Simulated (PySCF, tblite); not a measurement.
# C₁₆H₂₄O₆Rb+: electronic excitations, NMR shifts, part 2 of 2

tblite 0.8.0 and PySCF 2.14.0. Atoms count from 0. Earlier steps stand in the parts before.

## 4. NMR shifts: GIAO mPW1PW91/pcSseg-1 Rb:def2-SVP

The job: settings as JSON, then the geometry in Å.

```
{"job": {"kind": "nmr", "basis": {"default": "pcSseg-1", "Rb": "def2-SVP"}, "pop": false, "xc": "mPW1PW91"}, "charge": 1, "multiplicity": 1}
Rb    -0.630566     0.325437    -0.447750
C      5.083182    -0.455576    -0.581359
C      5.054493     0.920361    -0.665842
C      3.887824     1.611166    -0.370548
C      2.742216     0.927524     0.004269
C      2.766838    -0.478897     0.077502
C      3.943024    -1.153815    -0.209723
O      1.578652    -1.089141     0.424722
C      1.663919    -2.436115     0.868064
C      0.304518    -2.888542     1.434163
O     -0.274210    -3.928805     0.687029
C     -0.912916    -3.577929    -0.515074
C     -2.338506    -3.040229    -0.303728
O     -2.418637    -1.672161    -0.668978
C     -3.734646    -1.178311    -0.518767
C     -3.824256     0.233345    -1.073502
O     -3.045081     1.088167    -0.267967
C     -3.135403     2.442764    -0.654203
C     -2.175262     3.240317     0.212210
O     -0.858389     2.878530    -0.143304
C      0.107976     3.368193     0.759321
C      1.485989     2.932981     0.284447
O      1.543254     1.520447     0.332769
H      5.988746    -0.996862    -0.802395
H      5.934640     1.470040    -0.957321
H      3.891632     2.686261    -0.432911
H      3.984710    -2.228721    -0.154491
H      1.919874    -3.106985     0.037575
H      2.437701    -2.517374     1.639504
H      0.442090    -3.313883     2.430024
H     -0.365612    -2.015776     1.513999
H     -0.332219    -2.838827    -1.087655
H     -0.951483    -4.505859    -1.088340
H     -3.051032    -3.616097    -0.908488
H     -2.607837    -3.167618     0.754439
H     -4.442412    -1.817969    -1.062945
H     -4.014615    -1.164928     0.544952
H     -3.464930     0.244152    -2.115603
H     -4.875183     0.551338    -1.062878
H     -4.158419     2.815130    -0.512516
H     -2.856915     2.564041    -1.711859
H     -2.337216     4.315784     0.058390
H     -2.365320     2.999805     1.268868
H     -0.075581     2.967132     1.769346
H      0.074078     4.465309     0.801084
H      2.240657     3.374487     0.946175
H      1.642780     3.288443    -0.743033
```

With the program's defaults for keys left out, this is: GIAO mPW1PW91/pcSseg-1 Rb:def2-SVP NMR shielding, scalar relativity only through core potentials, gas phase.

Log:

```text
start: PBE on a coarse grid of 163136 points
cycle   1  E = -1097.4885718446  dE =  8.710e-01  |g| = 1.600e+00  |ddm| = 6.555e+00
cycle   2  E = -1095.5607957912  dE =  1.928e+00  |g| = 3.510e+00  |ddm| = 5.903e+00
cycle   3  E = -1097.9366986755  dE = -2.376e+00  |g| = 4.976e-01  |ddm| = 4.720e+00
cycle   4  E = -1097.9676631480  dE = -3.096e-02  |g| = 3.326e-01  |ddm| = 7.549e-01
cycle   5  E = -1097.9919050634  dE = -2.424e-02  |g| = 1.277e-01  |ddm| = 4.277e-01
cycle   6  E = -1097.9959119592  dE = -4.007e-03  |g| = 3.283e-02  |ddm| = 1.677e-01
cycle   7  E = -1097.9961500030  dE = -2.380e-04  |g| = 1.214e-02  |ddm| = 4.109e-02
cycle   8  E = -1097.9961799129  dE = -2.991e-05  |g| = 2.427e-03  |ddm| = 1.196e-02
final grid: 342958 points
cycle   9  E = -1099.0409831888  dE = -1.379e-02  |g| = 8.814e-02  |ddm| = 5.510e-01
cycle  10  E = -1099.0388550578  dE =  2.128e-03  |g| = 1.421e-01  |ddm| = 1.704e-01
cycle  11  E = -1099.0424099123  dE = -3.555e-03  |g| = 9.377e-03  |ddm| = 1.083e-01
cycle  12  E = -1099.0424209677  dE = -1.106e-05  |g| = 6.378e-03  |ddm| = 1.440e-02
cycle  13  E = -1099.0424291931  dE = -8.225e-06  |g| = 1.479e-03  |ddm| = 7.656e-03
cycle  14  E = -1099.0424287693  dE =  4.238e-07  |g| = 3.494e-04  |ddm| = 1.577e-03
cycle  15  E = -1099.0424281980  dE =  5.714e-07  |g| = 1.152e-04  |ddm| = 4.184e-04
cycle  16  E = -1099.0424292644  dE = -1.066e-06  |g| = 3.476e-05  |ddm| = 1.332e-04
converged SCF energy = -1099.0424292644

GIAO shielding tensors (ppm)
atom      isotropic    diamagn.    paramagn.     s11        s22        s33       span
  0 Rb         nan         nan         nan        nan        nan        nan        nan
  1 C       54.736     253.676    -198.939    -52.729     39.592    177.345    230.074
  2 C       55.106     253.615    -198.509    -51.846     39.755    177.409    229.255
  3 C       70.006     255.905    -185.898    -19.375     52.481    176.913    196.288
  4 C       34.259     250.578    -216.319    -30.313     23.297    109.793    140.106
  5 C       32.460     249.444    -216.984    -31.133     20.218    108.294    139.427
  6 C       67.108     255.481    -188.373    -22.665     47.230    176.758    199.423
  7 O      229.822     416.169    -186.347    148.159    262.467    278.842    130.683
  8 C      110.780     248.145    -137.365     85.864    100.082    146.394     60.530
  9 C      114.400     255.255    -140.855     91.696    101.170    150.334     58.638
 10 O      272.883     388.996    -116.113    228.178    278.899    311.571     83.393
 11 C      115.072     253.790    -138.718     93.396    101.669    150.151     56.756
 12 C      105.927     244.705    -138.778     73.493     92.962    151.326     77.834
 13 O      283.494     411.345    -127.851    225.786    299.425    325.270     99.484
 14 C      111.008     242.137    -131.129     82.520     98.586    151.918     69.398
 15 C      112.448     247.124    -134.676     85.648     99.049    152.646     66.997
 16 O      281.242     415.172    -133.930    237.235    301.920    304.570     67.335
 17 C      112.045     246.784    -134.739     84.398     98.863    152.874     68.475
 18 C      111.270     245.111    -133.841     85.161     96.812    151.837     66.677
 19 O      285.359     414.352    -128.993    237.629    306.445    312.004     74.374
 20 C      112.087     248.351    -136.264     84.786     98.194    153.282     68.495
 21 C      116.822     246.710    -129.888     96.853    105.837    147.778     50.925
 22 O      228.205     418.174    -189.969    159.972    250.619    274.024    114.053
 23 H       24.075      26.472      -2.397     20.050     25.255     26.920      6.870
 24 H       24.103      26.241      -2.138     20.034     25.297     26.976      6.942
 25 H       24.645      31.183      -6.539     19.359     23.900     30.676     11.317
 26 H       24.454      32.032      -7.578     19.162     23.652     30.547     11.385
 27 H       27.208      33.577      -6.369     21.875     28.499     31.249      9.374
 28 H       27.370      31.802      -4.433     22.194     27.552     32.364     10.170
 29 H       27.015      30.873      -3.858     22.121     26.931     31.993      9.872
 30 H       27.991      38.118     -10.127     25.542     27.951     30.478      4.936
 31 H       28.197      36.903      -8.705     27.091     27.902     29.599      2.508
 32 H       27.197      29.251      -2.054     21.609     27.101     32.881     11.272
 33 H       27.607      28.201      -0.594     22.561     27.287     32.974     10.413
 34 H       27.750      30.604      -2.855     23.978     27.436     31.834      7.855
 35 H       28.139      26.744       1.395     23.155     27.459     33.803     10.648
 36 H       27.588      30.336      -2.748     23.493     26.704     32.567      9.074
 37 H       27.967      32.870      -4.903     24.324     26.595     32.982      8.658
 38 H       27.899      26.436       1.463     22.828     27.011     33.858     11.030
 39 H       27.790      26.463       1.328     22.781     26.606     33.984     11.202
 40 H       27.931      32.072      -4.141     23.899     26.855     33.039      9.140
 41 H       27.637      26.367       1.270     22.490     26.481     33.940     11.450
 42 H       27.791      31.604      -3.813     23.780     26.930     32.664      8.884
 43 H       27.608      33.901      -6.293     24.553     26.390     31.881      7.328
 44 H       27.630      27.871      -0.241     22.474     26.716     33.700     11.226
 45 H       27.566      29.849      -2.283     21.914     27.520     33.263     11.349
 46 H       27.358      32.979      -5.621     21.875     27.470     32.730     10.854
```

Run time: 1.8 min. Hardware: 2 threads of Intel Xeon Platinum 8488C, shared host; peak memory 2 GiB.

The references, computed at this level on geometries of the same kind, shield at (ppm): 1H TMS 31.77, 13C TMS 186.1, 17O H2O 334.9. Their shielding less the atom's gives the shift. The references are single molecules in the gas phase, so shifts against H2O, NH3, PH3, H3PO4 or CFCl3 are not on the usual liquid scales and can be off by tens of ppm. Atoms listed in one row are averaged.

```tsv
atoms	environment	σ (ppm)	δ (ppm)
C4, C5		33.4	152.7
C1, C2	aromatic CH	54.9	131.1
C3, C6	aromatic CH	68.6	117.5
C12, C17	sp3 CH2 bonded to O	109.0	77.1
C14, C15		111.7	74.3
C11, C18	sp3 CH2 bonded to O	113.2	72.9
C9, C20	sp3 CH2 bonded to O	113.2	72.8
C8, C21	sp3 CH2 bonded to O	113.8	72.3
H23, H24	hydrogen on an aromatic CH	24.09	7.68
H25, H26	hydrogen on an aromatic CH	24.55	7.22
H27, H28, H45, H46	hydrogen on an sp3 CH2 bonded to O	27.38	4.39
H29, H30, H43, H44	hydrogen on an sp3 CH2 bonded to O	27.56	4.21
H31, H32, H41, H42	hydrogen on an sp3 CH2 bonded to O	27.71	4.06
H33, H34, H39, H40	hydrogen on an sp3 CH2 bonded to O	27.77	4.00
H35, H36, H37, H38		27.90	3.87
O7, O22		229.0	105.8
O10, O19	ether oxygen	279.1	55.7
O13, O16		282.4	52.5
```

Atoms past Kr carry core potentials, so their printed shieldings have no meaning and are left out of the table.

Ring of atoms C1, C2, C3, C4, C5, C6: NICS(0) -10.8, NICS(1) -11.1, NICS(1)zz -26.6 ppm (means of both faces).

## 5. Results

The summary covers parts 1 to 2.

| quantity | value |
| --- | --- |
| lowest singlet (CAM-B3LYP/def2-SVP) | 5.45 eV (228 nm), f = 0.033 |
| brightest single state of those computed | state 3, 6.28 eV, f = 0.107 |
| lowest triplet | 4.05 eV |
| vertical ionisation energy (ΔSCF) | 10.86 eV |
| 13C shifts against TMS (mPW1PW91/def2-SVP+pcSseg-1, means over atoms taken as alike) | 152.7, 131.1, 117.5, 77.1, 74.3, 72.9, 72.8, 72.3 ppm |
| 1H shifts against TMS (mPW1PW91/def2-SVP+pcSseg-1, means over atoms taken as alike) | 7.68, 7.22, 4.39, 4.21, 4.06, 4.00, 3.87 ppm |
| 17O shifts against H2O (mPW1PW91/def2-SVP+pcSseg-1, means over atoms taken as alike) | 105.8, 55.7, 52.5 ppm |

In words: The first singlet state (HOMO→LUMO+2 0.40, HOMO−1→LUMO+5 0.24) lies at 5.45 eV and is weak; of the 8 states computed, the strongest absorption comes from state 3 at 6.28 eV. The lowest triplet lies 1.40 eV below the lowest singlet. The orbital energy would give 10.32 eV for ionisation, ΔSCF gives 10.86 eV. At mPW1PW91/def2-SVP+pcSseg-1: Shielding is most anisotropic at C1, C2 (span 230 ppm, paramagnetic term -199 ppm). NICS(1)zz of -27 ppm above the planar ring from C1 marks a diatropic (aromatic) ring current.
